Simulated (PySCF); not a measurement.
# CH9NSi3: core binding energies at several levels of theory, part 4 of 4

PySCF 2.14.0. Atoms count from 0.

### Step 9. Core holes by ΔSCF: SCAN, X2C

Job settings and geometry (Å):

```
{"job": {"kind": "xps", "basis": "def2-TZVP"}, "charge": 0, "multiplicity": 1}
Si     2.282048     0.661900     0.772005
Si     0.529481    -0.419569    -0.333778
C     -0.760604    -1.212485     0.874831
N     -1.859653    -0.292671     0.602836
Si    -1.427922     0.806613    -0.678945
H      3.222351    -0.320896     1.397985
H      3.061927     1.521342    -0.171989
H      1.710960     1.525211     1.852144
H      1.035462    -1.336760    -1.402495
H     -0.979201    -2.264791     0.609041
H     -0.429877    -1.201949     1.930698
H     -2.727324    -0.404460     1.115581
H     -2.185064     0.661764    -1.967172
H     -1.477415     2.264331    -0.327675
```

With the program's defaults for keys left out, this is: delta-SCF UKS SCAN, def2-TZVP on the ionised atom, pcseg-1 elsewhere, spin-free X2C.

Standard output:

```text
ground state, core basis on atom 0 (Si), 146 functions
  cycle   1  E = -968.31036627  |g| = 4.48e-01
  cycle   2  E = -968.17670524  |g| = 8.34e-01
  cycle   3  E = -968.35920102  |g| = 7.51e-02
  cycle   4  E = -968.36080685  |g| = 2.94e-02
  cycle   5  E = -968.36099836  |g| = 1.11e-02
  cycle   6  E = -968.36102985  |g| = 1.84e-03
  cycle   7  E = -968.36103327  |g| = 6.54e-04
  cycle   8  E = -968.36103404  |g| = 9.32e-05
  E(ground) = -968.42072950 Eh
hole in Si 1s of atom 0
  cycle   1  E = -899.41891519  |g| = 2.95e+00
  cycle   2  E = -897.02113603  |g| = 2.35e+00
  cycle   3  E = -890.24492894  |g| = 2.83e+00
  cycle   4  E = -900.26403889  |g| = 3.77e-01
  cycle   5  E = -900.34299584  |g| = 1.68e-01
  cycle   6  E = -900.36621392  |g| = 6.83e-02
  cycle   7  E = -900.36827044  |g| = 3.35e-02
  cycle   8  E = -900.36887803  |g| = 7.54e-03
  cycle   9  E = -900.36891077  |g| = 2.00e-03
  cycle  10  E = -900.36891315  |g| = 4.87e-04
  E(ion) = -900.43658924 Eh   <S^2> = 0.7523   hole on atom = 1.000   binding energy = 1849.943 eV
hole in Si 2p of atom 0
  cycle   1  E = -964.09210296  |g| = 1.18e+00
  cycle   2  E = -961.87931612  |g| = 1.75e+00
  cycle   3  E = -963.92123465  |g| = 9.00e-01
  cycle   4  E = -964.39286884  |g| = 1.64e-01
  cycle   5  E = -964.41175940  |g| = 1.30e-01
  cycle   6  E = -964.42118537  |g| = 3.12e-02
  cycle   7  E = -964.42175275  |g| = 8.78e-03
  cycle   8  E = -964.42179287  |g| = 3.74e-03
  cycle   9  E = -964.42180103  |g| = 9.32e-04
  cycle  10  E = -964.42180072  |g| = 3.27e-04
  E(ion) = -964.49418279 Eh   <S^2> = 0.7527   hole on atom = 1.003   binding energy = 106.847 eV
  2p3/2 = 106.650 eV   2p1/2 = 107.261 eV
ground state, core basis on atom 1 (Si), 146 functions
  cycle   1  E = -968.36371817  |g| = 3.78e-02
  cycle   2  E = -968.36373644  |g| = 2.66e-02
  cycle   3  E = -968.36387417  |g| = 8.84e-03
  cycle   4  E = -968.36389594  |g| = 1.82e-03
  cycle   5  E = -968.36390031  |g| = 5.53e-04
  cycle   6  E = -968.36389988  |g| = 2.00e-04
  E(ground) = -968.42356692 Eh
hole in Si 1s of atom 1
  cycle   1  E = -899.42663391  |g| = 2.95e+00
  cycle   2  E = -898.03031312  |g| = 2.18e+00
  cycle   3  E = -899.01097083  |g| = 1.41e+00
  cycle   4  E = -900.36781279  |g| = 1.89e-01
  cycle   5  E = -900.36876532  |g| = 2.06e-01
  cycle   6  E = -900.39069236  |g| = 2.20e-02
  cycle   7  E = -900.39101377  |g| = 6.58e-03
  cycle   8  E = -900.39104200  |g| = 3.44e-03
  cycle   9  E = -900.39104970  |g| = 9.42e-04
  cycle  10  E = -900.39104974  |g| = 4.55e-04
  E(ion) = -900.45835873 Eh   <S^2> = 0.7528   hole on atom = 1.000   binding energy = 1849.428 eV
hole in Si 2p of atom 1
  cycle   1  E = -964.09973571  |g| = 1.19e+00
  cycle   2  E = -963.71052001  |g| = 1.20e+00
  cycle   3  E = -964.34513284  |g| = 3.66e-01
  cycle   4  E = -964.42887895  |g| = 1.55e-01
  cycle   5  E = -964.43747880  |g| = 8.13e-02
  cycle   6  E = -964.44131810  |g| = 4.32e-03
  cycle   7  E = -964.44132944  |g| = 2.58e-03
  cycle   8  E = -964.44133329  |g| = 1.22e-03
  cycle   9  E = -964.44133516  |g| = 5.27e-04
  cycle  10  E = -964.44133447  |g| = 3.17e-04
  E(ion) = -964.51368367 Eh   <S^2> = 0.7533   hole on atom = 1.003   binding energy = 106.393 eV
  2p3/2 = 106.182 eV   2p1/2 = 106.792 eV
ground state, core basis on atom 2 (C), 144 functions
  cycle   1  E = -968.34035062  |g| = 2.24e-02
  cycle   2  E = -968.34030181  |g| = 2.43e-02
  cycle   3  E = -968.34048666  |g| = 4.52e-03
  cycle   4  E = -968.34049255  |g| = 2.03e-03
  cycle   5  E = -968.34048914  |g| = 5.14e-04
  cycle   6  E = -968.34048999  |g| = 1.73e-04
  E(ground) = -968.44142113 Eh
hole in C 1s of atom 2
  cycle   1  E = -957.07373103  |g| = 1.47e+00
  cycle   2  E = -956.20369731  |g| = 1.81e+00
  cycle   3  E = -957.56333743  |g| = 4.02e-01
  cycle   4  E = -957.63566676  |g| = 9.76e-02
  cycle   5  E = -957.64006989  |g| = 5.03e-02
  cycle   6  E = -957.64129366  |g| = 1.51e-02
  cycle   7  E = -957.64141266  |g| = 4.38e-03
  cycle   8  E = -957.64143302  |g| = 2.29e-03
  cycle   9  E = -957.64143890  |g| = 8.28e-04
  cycle  10  E = -957.64143938  |g| = 3.25e-04
  E(ion) = -957.74016690 Eh   <S^2> = 0.7711   hole on atom = 1.000   binding energy = 291.196 eV
ground state, core basis on atom 3 (N), 144 functions
  cycle   1  E = -968.35159535  |g| = 1.88e-02
  cycle   2  E = -968.35153573  |g| = 2.35e-02
  cycle   3  E = -968.35166877  |g| = 3.93e-03
  cycle   4  E = -968.35167457  |g| = 1.90e-03
  cycle   5  E = -968.35167421  |g| = 6.76e-04
  cycle   6  E = -968.35167122  |g| = 1.36e-04
  E(ground) = -968.45103641 Eh
hole in N 1s of atom 3
  cycle   1  E = -952.78242900  |g| = 1.81e+00
  cycle   2  E = -952.00382751  |g| = 1.97e+00
  cycle   3  E = -953.38376574  |g| = 4.84e-01
  cycle   4  E = -953.47270979  |g| = 1.21e-01
  cycle   5  E = -953.48023081  |g| = 5.62e-02
  cycle   6  E = -953.48205297  |g| = 8.64e-03
  cycle   7  E = -953.48209050  |g| = 3.20e-03
  cycle   8  E = -953.48209819  |g| = 1.01e-03
  cycle   9  E = -953.48209949  |g| = 3.02e-04
  E(ion) = -953.57897780 Eh   <S^2> = 0.7647   hole on atom = 1.000   binding energy = 404.689 eV
ground state, core basis on atom 4 (Si), 146 functions
  cycle   1  E = -968.36732297  |g| = 4.41e-02
  cycle   2  E = -968.36730063  |g| = 3.43e-02
  cycle   3  E = -968.36749418  |g| = 7.42e-03
  cycle   4  E = -968.36751501  |g| = 1.10e-03
  cycle   5  E = -968.36751308  |g| = 7.35e-04
  cycle   6  E = -968.36751331  |g| = 1.37e-04
  E(ground) = -968.42734009 Eh
hole in Si 1s of atom 4
  cycle   1  E = -899.42071541  |g| = 2.95e+00
  cycle   2  E = -898.65335512  |g| = 2.05e+00
  cycle   3  E = -899.55857790  |g| = 9.40e-01
  cycle   4  E = -900.33581788  |g| = 2.18e-01
  cycle   5  E = -900.36789090  |g| = 6.97e-02
  cycle   6  E = -900.37111902  |g| = 3.19e-02
  cycle   7  E = -900.37146912  |g| = 1.81e-02
  cycle   8  E = -900.37163842  |g| = 2.24e-03
  cycle   9  E = -900.37164237  |g| = 1.17e-03
  cycle  10  E = -900.37164258  |g| = 4.13e-04
  E(ion) = -900.43949895 Eh   <S^2> = 0.7521   hole on atom = 1.000   binding energy = 1850.043 eV
hole in Si 2p of atom 4
  cycle   1  E = -964.09566584  |g| = 1.19e+00
  cycle   2  E = -963.79266032  |g| = 1.14e+00
  cycle   3  E = -964.34312780  |g| = 3.38e-01
  cycle   4  E = -964.41539197  |g| = 1.49e-01
  cycle   5  E = -964.42370058  |g| = 7.93e-02
  cycle   6  E = -964.42733573  |g| = 8.30e-03
  cycle   7  E = -964.42737883  |g| = 2.73e-03
  cycle   8  E = -964.42738217  |g| = 1.47e-03
  cycle   9  E = -964.42738253  |g| = 2.93e-04
  E(ion) = -964.49981998 Eh   <S^2> = 0.7526   hole on atom = 1.003   binding energy = 106.873 eV
  2p3/2 = 106.635 eV   2p1/2 = 107.247 eV
```


The holes in one table. −ε is the ground-state orbital energy:

```
       hole  stands for                                         environment  ΔSCF (eV; 2p as the shell's mean)  −ε (eV)   ⟨S²⟩
Si1s on Si0         Si0                           silicon bonded to Si, 3 H                            1849.94   1794.2  0.752
Si2p on Si0         Si0                           silicon bonded to Si, 3 H                             106.85     96.2  0.753
Si1s on Si1         Si1  silicon bonded to C, 2 Si, H, in a 4-membered ring                            1849.43   1794.1  0.753
Si2p on Si1         Si1  silicon bonded to C, 2 Si, H, in a 4-membered ring                             106.39     96.1  0.753
  C1s on C2          C2                          sp3 CH2 bonded to N and Si                             291.20    274.2  0.771
  N1s on N3          N3   nitrogen bonded to C, Si, H, in a 4-membered ring                             404.69    385.5  0.765
Si1s on Si4         Si4  silicon bonded to N, Si, 2 H, in a 4-membered ring                            1850.04   1794.4  0.752
Si2p on Si4         Si4  silicon bonded to N, Si, 2 H, in a 4-membered ring                             106.84     96.3  0.753
```

With the spin-orbit splitting: Si0 2p3/2 106.65, 2p1/2 107.26 eV; Si1 2p3/2 106.18, 2p1/2 106.79 eV; Si4 2p3/2 106.63, 2p1/2 107.25 eV. The table gives each 2p level as the mean over the whole 2p shell (two parts 2p3/2, one part 2p1/2), which differs a little from the single hole in the log.

### Step 10. Core holes by ΔSCF: SCAN, non-relativistic

Settings changed since step 9:

```diff
@@ -1,2 +1,2 @@
-{"job": {"kind": "xps", "basis": "def2-TZVP"}, "charge": 0, "multiplicity": 1}
+{"job": {"kind": "xps", "x2c": false}, "charge": 0, "multiplicity": 1}
 Si     2.282048     0.661900     0.772005
```

With the program's defaults for keys left out, this is: delta-SCF UKS SCAN, pcX-2 on the ionised atom, pcseg-1 elsewhere, non-relativistic.

Standard output:

```text
ground state, core basis on atom 0 (Si), 169 functions
  cycle   1  E = -966.62755347  |g| = 5.29e-01
  cycle   2  E = -966.49658744  |g| = 8.30e-01
  cycle   3  E = -966.67292399  |g| = 1.39e-01
  cycle   4  E = -966.67787125  |g| = 4.23e-02
  cycle   5  E = -966.67827199  |g| = 1.59e-02
  cycle   6  E = -966.67833937  |g| = 1.77e-03
  cycle   7  E = -966.67834248  |g| = 8.86e-04
  cycle   8  E = -966.67834035  |g| = 1.52e-04
  E(ground) = -966.73895260 Eh
hole in Si 1s of atom 0
  cycle   1  E = -897.92415721  |g| = 4.32e+00
  cycle   2  E = -895.63227376  |g| = 2.68e+00
  cycle   3  E = -883.35583975  |g| = 3.71e+00
  cycle   4  E = -898.74221897  |g| = 5.87e-01
  cycle   5  E = -898.96443631  |g| = 1.78e-01
  cycle   6  E = -898.98433801  |g| = 8.32e-02
  cycle   7  E = -898.98797960  |g| = 3.72e-02
  cycle   8  E = -898.98876181  |g| = 9.65e-03
  cycle   9  E = -898.98880546  |g| = 3.95e-03
  cycle  10  E = -898.98881376  |g| = 1.06e-03
  cycle  11  E = -898.98881538  |g| = 3.65e-04
  E(ion) = -899.05626794 Eh   <S^2> = 0.7526   hole on atom = 1.000   binding energy = 1841.740 eV
hole in Si 2p of atom 0
  cycle   1  E = -962.41350597  |g| = 1.22e+00
  cycle   2  E = -960.28375202  |g| = 1.79e+00
  cycle   3  E = -962.24999585  |g| = 9.06e-01
  cycle   4  E = -962.72176973  |g| = 1.60e-01
  cycle   5  E = -962.73881040  |g| = 1.28e-01
  cycle   6  E = -962.74778031  |g| = 3.01e-02
  cycle   7  E = -962.74828942  |g| = 9.65e-03
  cycle   8  E = -962.74833464  |g| = 4.06e-03
  cycle   9  E = -962.74834471  |g| = 1.13e-03
  cycle  10  E = -962.74834509  |g| = 3.32e-04
  E(ion) = -962.82041087 Eh   <S^2> = 0.7529   hole on atom = 1.002   binding energy = 106.629 eV
  2p3/2 = 106.430 eV   2p1/2 = 107.047 eV
ground state, core basis on atom 1 (Si), 169 functions
  cycle   1  E = -966.67978291  |g| = 2.62e-02
  cycle   2  E = -966.67980877  |g| = 1.44e-02
  cycle   3  E = -966.67986475  |g| = 6.36e-03
  cycle   4  E = -966.67987655  |g| = 2.26e-03
  cycle   5  E = -966.67987850  |g| = 3.38e-04
  E(ground) = -966.74040858 Eh
hole in Si 1s of atom 1
  cycle   1  E = -897.92957282  |g| = 4.32e+00
  cycle   2  E = -896.59629671  |g| = 2.54e+00
  cycle   3  E = -895.05358711  |g| = 2.03e+00
  cycle   4  E = -898.90282177  |g| = 3.83e-01
  cycle   5  E = -898.95249949  |g| = 2.99e-01
  cycle   6  E = -899.00520309  |g| = 7.62e-02
  cycle   7  E = -899.00806894  |g| = 2.59e-02
  cycle   8  E = -899.00846594  |g| = 6.78e-03
  cycle   9  E = -899.00849582  |g| = 1.15e-03
  cycle  10  E = -899.00849696  |g| = 7.02e-04
  cycle  11  E = -899.00849504  |g| = 3.13e-04
  E(ion) = -899.07560717 Eh   <S^2> = 0.7531   hole on atom = 1.000   binding energy = 1841.253 eV
hole in Si 2p of atom 1
  cycle   1  E = -962.41873379  |g| = 1.23e+00
  cycle   2  E = -962.10185785  |g| = 1.23e+00
  cycle   3  E = -962.69909660  |g| = 3.02e-01
  cycle   4  E = -962.75482784  |g| = 1.41e-01
  cycle   5  E = -962.76228450  |g| = 7.86e-02
  cycle   6  E = -962.76570821  |g| = 4.41e-03
  cycle   7  E = -962.76571819  |g| = 2.11e-03
  cycle   8  E = -962.76572206  |g| = 1.09e-03
  cycle   9  E = -962.76572273  |g| = 4.74e-04
  E(ion) = -962.83804426 Eh   <S^2> = 0.7535   hole on atom = 1.002   binding energy = 106.189 eV
  2p3/2 = 105.973 eV   2p1/2 = 106.589 eV
ground state, core basis on atom 2 (C), 158 functions
  cycle   1  E = -966.64588108  |g| = 4.19e-02
  cycle   2  E = -966.64584038  |g| = 2.21e-02
  cycle   3  E = -966.64592678  |g| = 1.50e-02
  cycle   4  E = -966.64598979  |g| = 2.92e-03
  cycle   5  E = -966.64599001  |g| = 5.47e-04
  cycle   6  E = -966.64599182  |g| = 1.36e-04
  E(ground) = -966.74693642 Eh
hole in C 1s of atom 2
  cycle   1  E = -955.38173474  |g| = 1.51e+00
  cycle   2  E = -954.45652357  |g| = 1.98e+00
  cycle   3  E = -955.91281134  |g| = 3.43e-01
  cycle   4  E = -955.95929130  |g| = 1.08e-01
  cycle   5  E = -955.96422249  |g| = 5.13e-02
  cycle   6  E = -955.96542383  |g| = 1.62e-02
  cycle   7  E = -955.96554368  |g| = 6.08e-03
  cycle   8  E = -955.96557280  |g| = 2.19e-03
  cycle   9  E = -955.96558001  |g| = 1.16e-03
  cycle  10  E = -955.96558164  |g| = 3.15e-04
  E(ion) = -956.06462666 Eh   <S^2> = 0.7730   hole on atom = 1.000   binding energy = 290.680 eV
ground state, core basis on atom 3 (N), 158 functions
  cycle   1  E = -966.65839209  |g| = 4.73e-02
  cycle   2  E = -966.65832480  |g| = 2.57e-02
  cycle   3  E = -966.65834663  |g| = 2.39e-02
  cycle   4  E = -966.65846270  |g| = 3.52e-03
  cycle   5  E = -966.65846514  |g| = 6.76e-04
  cycle   6  E = -966.65846812  |g| = 1.42e-04
  E(ground) = -966.75778301 Eh
hole in N 1s of atom 3
  cycle   1  E = -951.09638783  |g| = 1.87e+00
  cycle   2  E = -950.27539812  |g| = 2.17e+00
  cycle   3  E = -951.75147150  |g| = 4.11e-01
  cycle   4  E = -951.80730704  |g| = 1.26e-01
  cycle   5  E = -951.81534524  |g| = 5.22e-02
  cycle   6  E = -951.81693790  |g| = 1.06e-02
  cycle   7  E = -951.81699260  |g| = 3.84e-03
  cycle   8  E = -951.81700298  |g| = 1.12e-03
  cycle   9  E = -951.81700520  |g| = 3.93e-04
  E(ion) = -951.91406444 Eh   <S^2> = 0.7659   hole on atom = 1.000   binding energy = 403.918 eV
ground state, core basis on atom 4 (Si), 169 functions
  cycle   1  E = -966.68403869  |g| = 2.59e-02
  cycle   2  E = -966.68403319  |g| = 1.69e-02
  cycle   3  E = -966.68408716  |g| = 8.37e-03
  cycle   4  E = -966.68410425  |g| = 3.02e-03
  cycle   5  E = -966.68410643  |g| = 6.36e-04
  cycle   6  E = -966.68410600  |g| = 1.15e-04
  E(ground) = -966.74480509 Eh
hole in Si 1s of atom 4
  cycle   1  E = -897.92478845  |g| = 4.32e+00
  cycle   2  E = -897.35110480  |g| = 2.37e+00
  cycle   3  E = -898.02766449  |g| = 1.07e+00
  cycle   4  E = -898.90927782  |g| = 3.40e-01
  cycle   5  E = -898.98516581  |g| = 9.37e-02
  cycle   6  E = -898.98753827  |g| = 7.55e-02
  cycle   7  E = -898.99021448  |g| = 2.11e-02
  cycle   8  E = -898.99046148  |g| = 2.48e-03
  cycle   9  E = -898.99046313  |g| = 1.22e-03
  cycle  10  E = -898.99046670  |g| = 4.56e-04
  E(ion) = -899.05807328 Eh   <S^2> = 0.7524   hole on atom = 1.000   binding energy = 1841.850 eV
hole in Si 2p of atom 4
  cycle   1  E = -962.41548588  |g| = 1.23e+00
  cycle   2  E = -962.13595166  |g| = 1.20e+00
  cycle   3  E = -962.68210523  |g| = 3.17e-01
  cycle   4  E = -962.73945554  |g| = 1.57e-01
  cycle   5  E = -962.74893694  |g| = 7.94e-02
  cycle   6  E = -962.75252396  |g| = 8.19e-03
  cycle   7  E = -962.75255853  |g| = 4.02e-03
  cycle   8  E = -962.75256785  |g| = 1.58e-03
  cycle   9  E = -962.75257099  |g| = 3.60e-04
  E(ion) = -962.82488665 Eh   <S^2> = 0.7530   hole on atom = 1.002   binding energy = 106.666 eV
  2p3/2 = 106.424 eV   2p1/2 = 107.042 eV
```


The holes in one table. −ε is the ground-state orbital energy:

```
       hole  stands for                                         environment  ΔSCF (eV; 2p as the shell's mean)  −ε (eV)   ⟨S²⟩
Si1s on Si0         Si0                           silicon bonded to Si, 3 H                            1841.74   1789.1  0.753
Si2p on Si0         Si0                           silicon bonded to Si, 3 H                             106.64     96.2  0.753
Si1s on Si1         Si1  silicon bonded to C, 2 Si, H, in a 4-membered ring                            1841.25   1789.0  0.753
Si2p on Si1         Si1  silicon bonded to C, 2 Si, H, in a 4-membered ring                             106.18     96.0  0.754
  C1s on C2          C2                          sp3 CH2 bonded to N and Si                             290.68    274.2  0.773
  N1s on N3          N3   nitrogen bonded to C, Si, H, in a 4-membered ring                             403.92    385.4  0.766
Si1s on Si4         Si4  silicon bonded to N, Si, 2 H, in a 4-membered ring                            1841.85   1789.2  0.752
Si2p on Si4         Si4  silicon bonded to N, Si, 2 H, in a 4-membered ring                             106.63     96.2  0.753
```

With the spin-orbit splitting: Si0 2p3/2 106.43, 2p1/2 107.05 eV; Si1 2p3/2 105.97, 2p1/2 106.59 eV; Si4 2p3/2 106.42, 2p1/2 107.04 eV. The table gives each 2p level as the mean over the whole 2p shell (two parts 2p3/2, one part 2p1/2), which differs a little from the single hole in the log.

### Step 11. What came out

This closing draws on all 4 parts.

| quantity | value |
| --- | --- |
| point group | C1 |
| rotational constants (main isotopes) | 4.18, 1.42, 1.26 GHz |
| Si1s binding energies, SCAN/pcX-2 | Si4 1846.20, Si0 1846.09, Si1 1845.60 eV |
| Si2p binding energies, SCAN/pcX-2 | Si0 106.59, Si4 106.59, Si1 106.14 eV |
| C1s binding energies, SCAN/pcX-2 | C2 290.78 eV |
| N1s binding energies, SCAN/pcX-2 | N3 404.13 eV |
| Si1s binding energies, B3LYP/pcX-2 | Si4 1844.83, Si0 1844.71, Si1 1844.17 eV |
| Si2p binding energies, B3LYP/pcX-2 | Si4 106.53, Si0 106.52, Si1 106.04 eV |
| C1s binding energies, B3LYP/pcX-2 | C2 290.77 eV |
| N1s binding energies, B3LYP/pcX-2 | N3 404.00 eV |
| Si1s binding energies, PBE0/pcX-2 | Si4 1844.03, Si0 1843.89, Si1 1843.43 eV |
| Si2p binding energies, PBE0/pcX-2 | Si4 106.23, Si0 106.22, Si1 105.79 eV |
| C1s binding energies, PBE0/pcX-2 | C2 290.29 eV |
| N1s binding energies, PBE0/pcX-2 | N3 403.60 eV |
| Si1s binding energies, PBE/pcX-2 | Si4 1842.88, Si0 1842.76, Si1 1842.32 eV |
| Si2p binding energies, PBE/pcX-2 | Si4 105.90, Si0 105.89, Si1 105.49 eV |
| C1s binding energies, PBE/pcX-2 | C2 289.93 eV |
| N1s binding energies, PBE/pcX-2 | N3 403.32 eV |
| Si1s binding energies, HF/pcX-2 | Si4 1847.09, Si0 1846.94, Si1 1846.27 eV |
| Si2p binding energies, HF/pcX-2 | Si4 106.02, Si0 106.01, Si1 105.43 eV |
| C1s binding energies, HF/pcX-2 | C2 290.49 eV |
| N1s binding energies, HF/pcX-2 | N3 403.54 eV |
| Si1s binding energies, SCAN/pcX-1 | Si4 1846.29, Si0 1846.11, Si1 1845.63 eV |
| Si2p binding energies, SCAN/pcX-1 | Si4 106.77, Si0 106.70, Si1 106.26 eV |
| C1s binding energies, SCAN/pcX-1 | C2 290.78 eV |
| N1s binding energies, SCAN/pcX-1 | N3 404.15 eV |
| Si1s binding energies, SCAN/def2-TZVP | Si4 1850.04, Si0 1849.94, Si1 1849.43 eV |
| Si2p binding energies, SCAN/def2-TZVP | Si0 106.85, Si4 106.84, Si1 106.39 eV |
| C1s binding energies, SCAN/def2-TZVP | C2 291.20 eV |
| N1s binding energies, SCAN/def2-TZVP | N3 404.69 eV |
| Si1s binding energies, SCAN/pcX-2, non-relativistic | Si4 1841.85, Si0 1841.74, Si1 1841.25 eV |
| Si2p binding energies, SCAN/pcX-2, non-relativistic | Si0 106.64, Si4 106.63, Si1 106.18 eV |
| C1s binding energies, SCAN/pcX-2, non-relativistic | C2 290.68 eV |
| N1s binding energies, SCAN/pcX-2, non-relativistic | N3 403.92 eV |

**Reading.** Single values in the summary come from the first sound run of each kind (SCAN/pcX-2), which need not be the best level. The start of the PBE0/def2-SVP relaxation was shaken at random by about 0.01 Å, so part of the energy gained, and of the first lengths quoted, undoes that. At SCAN/pcX-2: Si0 (silicon bonded to Si, 3 H) binds its Si2p electron 0.45 eV more tightly than Si1 (silicon bonded to C, 2 Si, H, in a 4-membered ring). At B3LYP/pcX-2: The Si1s levels kept as sound span 0.67 eV, from Si1 (silicon bonded to C, 2 Si, H, in a 4-membered ring) up to Si4 (silicon bonded to N, Si, 2 H, in a 4-membered ring). At PBE0/pcX-2: The Si1s levels kept as sound span 0.61 eV, from Si1 (silicon bonded to C, 2 Si, H, in a 4-membered ring) up to Si4 (silicon bonded to N, Si, 2 H, in a 4-membered ring). At PBE/pcX-2: Si4 (silicon bonded to N, Si, 2 H, in a 4-membered ring) binds its Si1s electron 0.56 eV more tightly than Si1 (silicon bonded to C, 2 Si, H, in a 4-membered ring). At SCAN/pcX-1: Si4 (silicon bonded to N, Si, 2 H, in a 4-membered ring) binds its Si1s electron 0.66 eV more tightly than Si1 (silicon bonded to C, 2 Si, H, in a 4-membered ring). At SCAN/def2-TZVP: The Si1s levels kept as sound span 0.62 eV, from Si1 (silicon bonded to C, 2 Si, H, in a 4-membered ring) up to Si4 (silicon bonded to N, Si, 2 H, in a 4-membered ring). At SCAN/pcX-2, non-relativistic: The Si1s levels kept as sound span 0.60 eV, from Si1 (silicon bonded to C, 2 Si, H, in a 4-membered ring) up to Si4 (silicon bonded to N, Si, 2 H, in a 4-membered ring).

Cost: 9 timed runs behind this (inputs of 14 atoms) took 35 to 97 s of wall time each (median 54 s), on one thread of Arm Neoverse V1. The hosts were shared, so the times are rough.
